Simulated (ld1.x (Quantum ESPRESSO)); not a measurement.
# Ba: generating and testing a PAW potential

Aim: build the potential from the settings below, then test how well it stands in for the atom: other configurations, scattering, ghost states and the plane-wave cutoff that it needs.

Program: ld1.x (Quantum ESPRESSO) 7.5. Reference atom: PBEsol, scalar-relativistic, spherical and spin-unpolarised. All values are calculated.

## Step 1: The design

The settings as typed:

* element: barium (Ba, Z = 56)
* type: PAW
* frozen core: [Kr] 4d10
* valence charge: 10
* reference configuration: 5s2 5p6 5d0 6s1.5 6p0 (charge +0.5)
* partial waves: 5s (bound): rcut 2.45, rcutus 2.60 bohr; 6s (bound): rcut 2.45, rcutus 2.60 bohr; 5p (bound): rcut 2.75, rcutus 3.50 bohr; 6p (bound, empty): rcut 2.75, rcutus 3.50 bohr; 5d (bound, empty): rcut 4.00, rcutus 4.75 bohr; 5d channel at 0.05 Ry: rcut 4.00, rcutus 4.75 bohr
* local potential: all-electron potential smoothed inside 4.50 bohr (lloc = -1)
* core correction: Bessel-smoothed model core inside 2.50 bohr
* augmentation charge: PSQ, inside the norm-conserving radii

An earlier all-electron run gives the scale for the radii.

All-electron outer shells of the reference configuration (PBEsol, scalar-relativistic, ld1.x):

```json
{"shell": "4d", "level (eV)": "-92.34", "outermost node (bohr)": "0.32", "outermost maximum (bohr)": "0.70"}
{"shell": "5s", "level (eV)": "-36.41", "outermost node (bohr)": "0.80", "outermost maximum (bohr)": "1.47"}
{"shell": "5p", "level (eV)": "-21.43", "outermost node (bohr)": "0.86", "outermost maximum (bohr)": "1.67"}
{"shell": "6s", "level (eV)": "-5.36", "outermost node (bohr)": "1.96", "outermost maximum (bohr)": "4.00"}
{"shell": "5d", "level (eV)": "-4.45", "outermost node (bohr)": "1.00", "outermost maximum (bohr)": "2.43"}
{"shell": "6p", "level (eV)": "-3.04", "outermost node (bohr)": "2.34", "outermost maximum (bohr)": "5.01"}
{"shell": "4f", "level (eV)": "-1.02", "outermost node (bohr)": "–", "outermost maximum (bohr)": "0.83"}
```

## Step 2: Generating the potential

File Ba.in:

```
 &input
   title='Ba', zed=56., rel=1, dft='PBESOL', iswitch=3,
   config='[Xe] 5d0 6s1.5 6p0',
   nld=3, rlderiv=5.15, eminld=-5.0, emaxld=5.0, deld=0.02
 /
 &inputp
   pseudotype=3, lpaw=.true., tm=.true., lloc=-1, rcloc=4.50,
   nlcc=.true., new_core_ps=.true., rcore=2.50,
   which_augfun='PSQ', rmatch_augfun_nc=.true.,
   file_pseudopw='Ba.UPF', file_wfcaegen='ae.wfc', file_wfcncgen='nc.wfc', file_beta='beta', file_chi='chi', file_wfcusgen='us.wfc'
 /
6
5S  1  0   2.00   0.00  2.45  2.60  0.0
6S  2  0   1.50   0.00  2.45  2.60  0.0
5P  2  1   6.00   0.00  2.75  3.50  0.0
6P  3  1   0.00   0.00  2.75  3.50  0.0
5D  3  2   0.00   0.00  4.00  4.75  0.0
5D  3  2   0.00   0.05  4.00  4.75  0.0
 &test
   configts(1)='5s2 5p6 5d0 6s1.5 6p0'
 /
```

Command:

```console
$ ld1.x < Ba.in > Ba.out
```

The output, Ba.out (without the banner and most projector matrices):

```text
     Program LD1 v.7.5
     --------------------------- All-electron run ----------------------------

     Ba
     scalar relativistic calculation

     atomic number is 56.00
     dft =PBESOL   lsd =0 sic =0 latt =0  beta=0.20 tr2=1.0E-14
     Exchange-correlation= PBESOL
                           (   1   4  10   8   0   0   0)
     mesh =1251 r(mesh) =  99.44933 a.u. xmin = -7.00 dx = 0.01250
     1 Ry =  13.60569312 eV, c = 137.03599908

     n l     nl                  e(Ry)          e(Ha)          e(eV)
     1 0     1S 1( 2.00)     -2737.4960     -1368.7480    -37245.5310
     2 0     2S 1( 2.00)      -432.8808      -216.4404     -5889.6434
     2 1     2P 1( 6.00)      -388.2430      -194.1215     -5282.3152
     3 0     3S 1( 2.00)       -91.5177       -45.7589     -1245.1623
     3 1     3P 1( 6.00)       -77.2096       -38.6048     -1050.4900
     4 0     4S 1( 2.00)       -18.1040        -9.0520      -246.3174
     4 1     4P 1( 6.00)       -13.4877        -6.7439      -183.5100
     3 2     3D 1(10.00)       -56.4171       -28.2086      -767.5940
     5 0     5S 1( 2.00)        -2.6763        -1.3382       -36.4134
     5 1     5P 1( 6.00)        -1.5754        -0.7877       -21.4342
     4 2     4D 1(10.00)        -6.7868        -3.3934       -92.3395
     5 2     5D 1( 0.00)        -0.3270        -0.1635        -4.4485
     6 0     6S 1( 1.50)        -0.3943        -0.1971        -5.3643
     6 1     6P 1( 0.00)        -0.2235        -0.1117        -3.0405

     final scf error:  2.7E-15 reached in  23 iterations

     Etot =  -16264.569351 Ry,   -8132.284676 Ha, -221290.739369 eV

     Ekin =   17169.344776 Ry,    8584.672388 Ha,  233600.836143 eV
     Encl =  -39351.523067 Ry,  -19675.761534 Ha, -535404.746773 eV
     Eh   =    6305.956481 Ry,    3152.978241 Ha,   85796.908734 eV
     Exc  =    -388.347541 Ry,    -194.173771 Ha,   -5283.737473 eV

     normalization and overlap integrals

     s(1S/1S) =  1.000000  <r> =   0.0256  <r2> =    0.0009  r(max) =   0.0164
     s(2S/2S) =  1.000000  <r> =   0.1098  <r2> =    0.0142  r(max) =   0.0930
     s(2P/2P) =  1.000000  <r> =   0.0962  <r2> =    0.0113  r(max) =   0.0742
     s(3S/3S) =  1.000000  <r> =   0.2921  <r2> =    0.0975  r(max) =   0.2657
     s(3P/3P) =  1.000000  <r> =   0.2901  <r2> =    0.0975  r(max) =   0.2591
     s(4S/4S) =  1.000000  <r> =   0.6741  <r2> =    0.5127  r(max) =   0.6217
     s(4P/4P) =  1.000000  <r> =   0.7158  <r2> =    0.5827  r(max) =   0.6535
     s(3D/3D) =  1.000000  <r> =   0.2667  <r2> =    0.0839  r(max) =   0.2148
     s(5S/5S) =  1.000000  <r> =   1.6367  <r2> =    3.0119  r(max) =   1.4728
     s(5P/5P) =  1.000000  <r> =   1.9161  <r2> =    4.1668  r(max) =   1.6689
     s(4D/4D) =  1.000000  <r> =   0.8007  <r2> =    0.7450  r(max) =   0.6957
     s(5D/5D) =  1.000000  <r> =   3.2891  <r2> =   12.9427  r(max) =   2.4282
     s(6S/6S) =  1.000000  <r> =   4.5212  <r2> =   22.9533  r(max) =   4.0034
     s(6P/6P) =  1.000000  <r> =   5.7673  <r2> =   37.4439  r(max) =   5.0136

     ------------------------ End of All-electron run ------------------------

     --------------------- Generating PAW atomic setup --------------------

      Generating local potential from pseudized AE potential:
      Matching radius rcloc =   4.5000

      Local pseudo, rcloc= 4.480 Estimated cut-off energy=     3.11 Ry

      Computing core charge for nlcc:

       r > 2.52 : true rho core
      Core charge pseudized with two Bessel functions
      Integrated core pseudo-charge :   0.34
      Wfc-us  5S rcutus= 2.585  Estimated cut-off energy=     8.24 Ry
      Wfc-us  6S rcutus= 2.585  Estimated cut-off energy=    16.55 Ry
      Wfc-us  5P rcutus= 3.489  Estimated cut-off energy=     7.20 Ry
      Wfc-us  6P rcutus= 3.489  Estimated cut-off energy=    13.54 Ry
      Wfc-us  5D rcutus= 4.710  Estimated cut-off energy=     5.30 Ry
      Wfc-us  5D rcutus= 4.710  Estimated cut-off energy=     9.46 Ry

     Required augmentation: PSQ   radius:    4.750000
      Problem with multipole  4  1:  6  2 l3=  3     -0.0000111
      Problem with multipole  5  2:  5  2 l3=  4      0.0000286
      Problem with multipole  5  2:  6  2 l3=  4     -0.0000326
      Problem with multipole  6  2:  6  2 l3=  4      0.0003014

     Q pseudized with Bessel functions
     Expected ecutrho=      61.9561 due to l1=  0   l2=  2

     Estimated PAW energy = -429.421129 Ryd

     The PAW screened D coefficients
   -11.01135    -3.93450     0.00000     0.00000     0.00000     0.00000
    -3.93450    -2.14917     0.00000     0.00000     0.00000     0.00000
     0.00000     0.00000    -3.43197    -2.27024     0.00000     0.00000
     0.00000     0.00000    -2.27024    -3.27058     0.00000     0.00000
     0.00000     0.00000     0.00000     0.00000    -0.66047    -0.81393
     0.00000     0.00000     0.00000     0.00000    -0.81393    -1.73074

     The PAW descreened D coefficients (US)
    -6.89455    -1.73822     0.00000     0.00000     0.00000     0.00000
    -1.73822    -1.02966     0.00000     0.00000     0.00000     0.00000
     0.00000     0.00000    -4.19443    -1.45264     0.00000     0.00000
     0.00000     0.00000    -1.45264    -1.49537     0.00000     0.00000
     0.00000     0.00000     0.00000     0.00000    -1.08036    -1.12141
     0.00000     0.00000     0.00000     0.00000    -1.12141    -0.82309

     ------------------- End of pseudopotential generation -------------------

     [... the all-electron block is printed once more ...]


     Computing logarithmic derivative in   5.17282
     Message from routine run_pseudo:
     Warning: convergence not achieved
     Computing logarithmic derivative in   5.17282
     Computing the partial wave expansion
     R is outside the sphere for l=    0 j= 0.00
     R is outside the sphere for l=    0 j= 0.00
     R is outside the sphere for l=    1 j= 0.00
     R is outside the sphere for l=    1 j= 0.00
     R is outside the sphere for l=    2 j= 0.00
     R is outside the sphere for l=    2 j= 0.00

     ---------------------- Testing the pseudopotential ----------------------

     Ba
     scalar relativistic calculation

     atomic number is 56.00   valence charge is 10.00
     dft = SLA  PW   PSX  PSC   lsd =0 sic =0 latt =0  beta=0.20 tr2=1.0E-14
     mesh =1251 r(mesh) =  99.44933 xmin = -7.00 dx = 0.01250

     n l     nl             e AE (Ry)        e PS (Ry)    De AE-PS (Ry)
     1 0     5S   1( 2.00)       -2.67634       -2.67632       -0.00002
     2 1     5P   1( 6.00)       -1.57539       -1.57537       -0.00001
     3 2     5D   1( 0.00)       -0.32696       -0.32695       -0.00001
     2 0     6S   1( 1.50)       -0.39427       -0.39427       -0.00000
     3 1     6P   1( 0.00)       -0.22347       -0.22347       -0.00000

     eps = 1.7E-12  iter =201

     Etot =  -16264.569351 Ry,   -8132.284676 Ha, -221290.739369 eV
     Etotps =  -429.421129 Ry,    -214.710565 Ha,   -5842.572107 eV

     Ekin =      89.829139 Ry,      44.914569 Ha,    1222.187696 eV
     Encl =    -168.538128 Ry,     -84.269064 Ha,   -2293.078051 eV
     Ehrt =      37.635444 Ry,      18.817722 Ha,     512.056304 eV
     Ecxc =    -388.347584 Ry,    -194.173792 Ha,   -5283.738056 eV
     (Ecc =      -0.146064 Ry,      -0.073032 Ha,      -1.987304 eV)

     ---------------------- End of pseudopotential test ----------------------
```

Run time: 6.9 s. Hardware: 1 thread of Neoverse-N1, shared host. (Generation and the later configuration tests together.)

Partial waves on a coarse radial grid (AE all-electron, PS pseudo):

```
r (bohr)    6s AE    6s PS    6p AE    6p PS
   0.238  -0.1044  -0.2173   0.0773   0.0481
   0.475   0.1513  -0.3907  -0.1104   0.1775
   0.712   0.0604  -0.4900  -0.0772   0.3499
   0.950  -0.1488  -0.5039   0.0680   0.5161
   1.188  -0.2556  -0.4406   0.1766   0.6281
   1.425  -0.2439  -0.3240   0.2162   0.6560
   1.662  -0.1559  -0.1816   0.1988   0.5948
   1.900  -0.0323  -0.0359   0.1439   0.4616
   2.137   0.0968   0.0981   0.0695   0.2902
   2.375   0.2160   0.2164  -0.0127   0.1149
   2.612   0.3165   0.3165  -0.0939  -0.0361
   2.850   0.3966   0.3966  -0.1700  -0.1522
   3.088   0.4568   0.4568  -0.2384  -0.2357
   3.325   0.4990   0.4990  -0.2977  -0.2977
   3.562   0.5259   0.5259  -0.3482  -0.3482
   3.800   0.5400   0.5400  -0.3901  -0.3901
   4.037   0.5433   0.5433  -0.4234  -0.4234
   4.275   0.5376   0.5376  -0.4486  -0.4486
   4.512   0.5246   0.5246  -0.4661  -0.4661
   4.750   0.5058   0.5058  -0.4767  -0.4767
   4.988   0.4825   0.4825  -0.4809  -0.4809
   5.225   0.4562   0.4562  -0.4794  -0.4794
   5.462   0.4278   0.4278  -0.4732  -0.4732
   5.700   0.3981   0.3981  -0.4630  -0.4630
   5.938   0.3682   0.3682  -0.4495  -0.4495
   6.175   0.3388   0.3388  -0.4338  -0.4338
```

## Step 3: Configuration tests

File Ba.test.in:

```
 &input
   title='Ba', zed=56., rel=1, dft='PBESOL', iswitch=2,
   config='[Xe] 5d0 6s1.5 6p0'
 /
 &test
   file_pseudo='Ba.UPF', nconf=8,
   configts(1)='5s2 5p6 5d0 6s1.5 6p0',
   configts(2)='5s2 5p6 5d0 6s2 6p0',
   configts(3)='5s2 5p6 5d0 6s1 6p0',
   configts(4)='5s2 5p6 5d0 6s0 6p0',
   configts(5)='5s2 5p6 5d0.5 6s1.5 6p0',
   configts(6)='5s2 5p5 5d0 6s2 6p0',
   configts(7)='5s2 5p6 5d0 6s1 6p1',
   configts(8)='5s2 5p6 5d1 6s1 6p0'
 /
```

Command:

```console
$ ld1.x < Ba.test.in > Ba.test.out
```

Ba.test.out, the pseudopotential blocks, each with the warnings that came before it:

```text
     Warning: convergence not achieved
     ---------------------- Testing the pseudopotential ----------------------

     Ba
     scalar relativistic calculation

     atomic number is 56.00   valence charge is 10.00
     dft =SLA  PW   PSX  PSC   lsd =0 sic =0 latt =0  beta=0.20 tr2=1.0E-14
     mesh =1251 r(mesh) =  99.44933 xmin = -7.00 dx = 0.01250

     n l     nl             e AE (Ry)        e PS (Ry)    De AE-PS (Ry)
     1 0     5S   1( 2.00)       -2.67634       -2.67632       -0.00002
     2 1     5P   1( 6.00)       -1.57539       -1.57537       -0.00001
     3 2     5D   1( 0.00)       -0.32696       -0.32695       -0.00001
     2 0     6S   1( 1.50)       -0.39427       -0.39427       -0.00000
     3 1     6P   1( 0.00)       -0.22347       -0.22347       -0.00000

     eps = 2.9E-11  iter =201

     Etot =  -16264.569351 Ry,   -8132.284676 Ha, -221290.739369 eV
     Etotps =  -429.421129 Ry,    -214.710565 Ha,   -5842.572107 eV

     Ekin =      89.829139 Ry,      44.914569 Ha,    1222.187696 eV
     Encl =    -168.538128 Ry,     -84.269064 Ha,   -2293.078051 eV
     Ehrt =      37.635444 Ry,      18.817722 Ha,     512.056304 eV
     Ecxc =    -388.347584 Ry,    -194.173792 Ha,   -5283.738056 eV
     (Ecc =      -0.146064 Ry,      -0.073032 Ha,      -1.987304 eV)

     ---------------------- End of pseudopotential test ----------------------

     Warning: convergence not achieved
     Warning: n=1, l=0 expected 0 nodes, found 1
     ---------------------- Testing the pseudopotential ----------------------

     Ba
     [...]
     n l     nl             e AE (Ry)        e PS (Ry)    De AE-PS (Ry)
     1 0     5S   1( 2.00)       -2.47715       -2.47687       -0.00028
     2 1     5P   1( 6.00)       -1.37746       -1.37721       -0.00025
     3 2     5D   1( 0.00)       -0.14907       -0.14894       -0.00014
     2 0     6S   1( 2.00)       -0.23862       -0.23853       -0.00009
     3 1     6P   1( 0.00)       -0.09036       -0.09029       -0.00007

     eps = 2.6E-11  iter =201

     Etot =  -16264.727133 Ry,   -8132.363567 Ha, -221292.886106 eV
     Etotps =  -429.578906 Ry,    -214.789453 Ha,   -5844.718765 eV
     dEtot_ae =      -0.157782 Ry
     dEtot_ps =      -0.157776 Ry,   Delta E=      -0.000006 Ry

     [...]
     ---------------------- End of pseudopotential test ----------------------

     Warning: convergence not achieved
     ---------------------- Testing the pseudopotential ----------------------

     Ba
     [...]
     n l     nl             e AE (Ry)        e PS (Ry)    De AE-PS (Ry)
     1 0     5S   1( 2.00)       -2.89515       -2.89540        0.00025
     2 1     5P   1( 6.00)       -1.79222       -1.79245        0.00023
     3 2     5D   1( 0.00)       -0.52036       -0.52051        0.00015
     2 0     6S   1( 1.00)       -0.55767       -0.55777        0.00009
     3 1     6P   1( 0.00)       -0.36494       -0.36505        0.00011

     eps = 4.5E-12  iter =201

     Etot =  -16264.331620 Ry,   -8132.165810 Ha, -221287.504874 eV
     Etotps =  -429.183346 Ry,    -214.591673 Ha,   -5839.336897 eV
     dEtot_ae =       0.237731 Ry
     dEtot_ps =       0.237784 Ry,   Delta E=      -0.000053 Ry

     [...]
     ---------------------- End of pseudopotential test ----------------------

     BEWARE! Errors in PS-KS equations
     Warning: n=2, l=0 expected 1 nodes, found 3
     Warning: n=2, l=1 expected 0 nodes, found 1
     Warning: n=3, l=1 expected 1 nodes, found 3
     ---------------------- Testing the pseudopotential ----------------------

     Ba
     [...]
     n l     nl             e AE (Ry)        e PS (Ry)    De AE-PS (Ry)
     1 0     5S   1( 2.00)       -3.38303       -3.38303        0.00000
     2 1     5P   1( 6.00)       -2.27298       -2.27298        0.00000
     3 2     5D   1( 0.00)       -0.94470       -0.94470        0.00000
     2 0     6S   1( 0.00)       -0.89702       -0.89702        0.00000
     3 1     6P   1( 0.00)       -0.65088       -0.65088        0.00000

     eps = 2.9E-29  iter =  3

     Etot =  -16263.604432 Ry,   -8131.802216 Ha, -221277.610978 eV
     Etotps =  -398.446533 Ry,    -199.223266 Ha,   -5421.141252 eV
     dEtot_ae =       0.964919 Ry
     dEtot_ps =      30.974596 Ry,   Delta E=     -30.009678 Ry

     [...]
     ---------------------- End of pseudopotential test ----------------------

     BEWARE! Errors in PS-KS equations
     ---------------------- Testing the pseudopotential ----------------------

     Ba
     [...]
     n l     nl             e AE (Ry)        e PS (Ry)    De AE-PS (Ry)
     1 0     5S   1( 2.00)       -2.42702       -2.44171        0.01469  !
     2 1     5P   1( 6.00)       -1.33149       -1.32377       -0.00772  !
     3 2     5D   1( 0.50)       -0.12201       -0.13102        0.00901  !
     2 0     6S   1( 1.50)       -0.22111       -0.22782        0.00671  !
     3 1     6P   1( 0.00)       -0.08073       -0.08073        0.00000

     eps = 3.2E-15  iter = 19

     Etot =  -16264.679953 Ry,   -8132.339976 Ha, -221292.244184 eV
     Etotps =  -391.275892 Ry,    -195.637946 Ha,   -5323.579706 eV
     dEtot_ae =      -0.110602 Ry
     dEtot_ps =      38.145238 Ry,   Delta E=     -38.255840 Ry

     [...]
     ---------------------- End of pseudopotential test ----------------------
```

5 tests gave no usable energy difference (5s2 5p6 5d0 6s0 6p0; 5s2 5p6 5d0.5 6s1.5 6p0; 5s2 5p5 5d0 6s2 6p0; 5s2 5p6 5d0 6s1 6p1; others); the test run stopped with "negative rho".

The tests as a table, with energies relative to 5s2 5p6 5d0 6s1.5 6p0. A star marks tests that logged a warning.

| valence configuration | charge | ΔE all-electron (eV) | error AE − PS (meV) |
| --- | --- | --- | --- |
| 5s2 5p6 5d0 6s2 6p0 * | 0 | -2.147 | -0.1 |
| 5s2 5p6 5d0 6s1 6p0 * | +1 | 3.234 | -0.7 |

## Step 4: Logarithmic derivatives

Taken from the files of the generation run. The phase is arctan(r·u′/u) with u = r·R, unwrapped, with energies in Ry. A pole is an energy at which the radial function vanishes at the test radius. The pseudo phase is shifted by a multiple of π to meet the all-electron one at the reference energy. Levels narrower than the energy grid can be missing from the poles. The last column is the largest difference on the grid between −1 and +1 Ry.

| channel | radius (bohr) | reference (Ry) | poles AE | poles PS | window around the reference with phases within 0.05 rad (Ry) | largest difference near zero (rad) |
| --- | --- | --- | --- | --- | --- | --- |
| s | 5.17 | -0.39 | -2.67, -0.04, 2.14 | -2.67, -0.03, 2.39 | below 0.6 | 0.495 |
| p | 5.17 | -0.22 | -1.57, 0.41, 2.73 | -1.57, 0.41, 3.17 | below 1.1 | 0.025 |
| d | 5.17 | -0.33 | -0.23, 1.30, 3.84 | -0.23, 1.43 | below 1.7 | 0.035 |

Phases (rad) along the scan:

```
E (Ry)     s AE     s PS    d AE    d PS
 -5.00    1.480    1.480   1.482   1.482
 -4.48    1.474    1.474   1.477   1.477
 -3.96    1.467    1.467   1.470   1.470
 -3.44    1.458    1.458   1.462   1.463
 -2.92    1.446    1.446   1.452   1.452
 -2.40   -1.712   -1.711   1.439   1.439
 -1.88   -1.737   -1.737   1.419   1.419
 -1.36   -1.785   -1.785   1.386   1.386
 -0.84   -1.937   -1.936   1.308   1.309
 -0.32   -4.364   -4.364  -1.156  -1.156
  0.20   -4.822   -4.817  -2.085  -2.085
  0.72   -5.245   -5.163  -4.438  -4.418
  1.24   -7.563   -7.455  -4.697  -4.675
  1.76   -7.792   -7.759  -4.818  -4.764
  2.28   -7.873   -7.842  -5.211  -4.849
  2.80   -7.947   -7.896  -7.609  -5.043
  3.32   -8.141   -7.962  -7.790  -6.756
  3.84  -10.522   -8.134  -7.854  -7.621
  4.36  -10.883  -10.274  -7.906  -7.745
  4.88  -10.956  -10.844  -7.994  -7.796
```

## Step 5: Cutoff and ghost test in a Bessel basis

A separate test, outside the generator: the pseudo-atom's Hamiltonian at the reference potential is diagonalised in spherical Bessel functions j_l(qr) that vanish at 20 bohr, with q² up to the cutoff.

All-electron valence levels (Ry): 5s -2.6763, 6s -0.3943, 5p -1.5754, 6p -0.2235, 5d -0.3270. The lowest levels of each channel (Ry) by cutoff; the last column sums, over occupied levels, occupation times the distance from the level at 400 Ry. A positive value at high cutoff is not a bound level.

```
cutoff (Ry)     s #1     s #2     p #1     p #2     d #1    f #1  Σ f·Δε (mRy)
          8  -2.6756  -0.3851  -1.5751  -0.2061  -0.3269  0.0052          16.5
         10  -2.6760  -0.3915  -1.5752  -0.2206  -0.3269  0.0052           5.7
         12  -2.6761  -0.3936  -1.5754  -0.2229  -0.3269  0.0052           1.8
         15  -2.6762  -0.3941  -1.5754  -0.2232  -0.3269  0.0052           0.6
         18  -2.6763  -0.3942  -1.5754  -0.2233  -0.3269  0.0052           0.2
         21  -2.6763  -0.3942  -1.5754  -0.2234  -0.3269  0.0052           0.2
        400  -2.6763  -0.3942  -1.5754  -0.2234  -0.3269  0.0052           0.0
```

The sum stays within 10 mRy from 10 Ry and within 1 mRy from 15 Ry. The sum leaves out empty levels, which can need more. Ghost test: no level below the all-electron spectrum of its channel (s, p, d, f tested).

## Step 6: Summary of results

| quantity | value |
| --- | --- |
| cutoffs for 10 and 1 mRy, occupied levels | 10 Ry and 15 Ry |
| bound ghosts | none found |
| largest test error (AE − PS) | -0.7 meV, for 5s2 5p6 5d0 6s1 6p0 (one of 5 tests with a warning) (5 tests unsolved) |
| largest phase difference near zero energy, channels read | 0.495 rad |
| lowest eigenvalue of the overlap (Bessel basis) | 0.048 (p) |
| density cutoff estimated by the generator | 62 Ry |

**Reading.** By total energies transferability is very good where solved: the largest error is 0.7 meV on 3.2 eV, for 5s2 5p6 5d0 6s1 6p0. The test run broke off, so later configurations gave nothing; the verdict rests on few tests. It counts as soft on the atom at that tolerance, with 10 Ry needed at the looser tolerance. The slowest occupied level is 6s: taken alone it needs 12 Ry to come within 1 mRy, against 8 Ry for 5s. The Bessel-basis test finds no level below the valence levels. Of the channels read, s scatters worst near zero energy, by up to 0.49 rad.
